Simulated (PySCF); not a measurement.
# C4N4Tc (Tc(CN)4): the cost of one run

Programs: PySCF 2.14.0, with routines of our own; each step states its level. All values are computed. Atoms count from 0.

### Step 1. The system as given

9 atoms, charge 0, states of the metal's open shell are computed; geometry from: model geometry, bond lengths from ionic radii.

### Step 2. Ligand-field states: state-averaged CASSCF

What the job is given:

```
{"job": {"kind": "lf", "basis": {"metal": "x2c-TZVPall", "ligand": "x2c-SVPall"}, "nevpt": true}, "charge": 0, "metal": "Tc", "open_shell": "d3"}
Tc     0.000000     0.000000     0.000000
C      1.111399     1.111399     1.111400
N      1.784012     1.784012     1.784013
C     -1.111399    -1.111399     1.111400
N     -1.784012    -1.784012     1.784013
C     -1.111399     1.111399    -1.111400
N     -1.784012     1.784012    -1.784013
C      1.111399    -1.111399    -1.111400
N      1.784012    -1.784012    -1.784013
```

Level: state-averaged CASSCF of the metal d shell, SC-NEVPT2 on the averaged canonical orbitals, state-interaction spin-orbit coupling.

Command:

```sh
OMP_NUM_THREADS=1 python lf_run.py task.json out
```

One launch serves the whole session: the jobs run in the order shown.

Q: Estimate the wall time and peak memory of this first job on 1 thread of Arm Neoverse V1, shared host.

About 22 s, with a peak of 0.46 GiB.
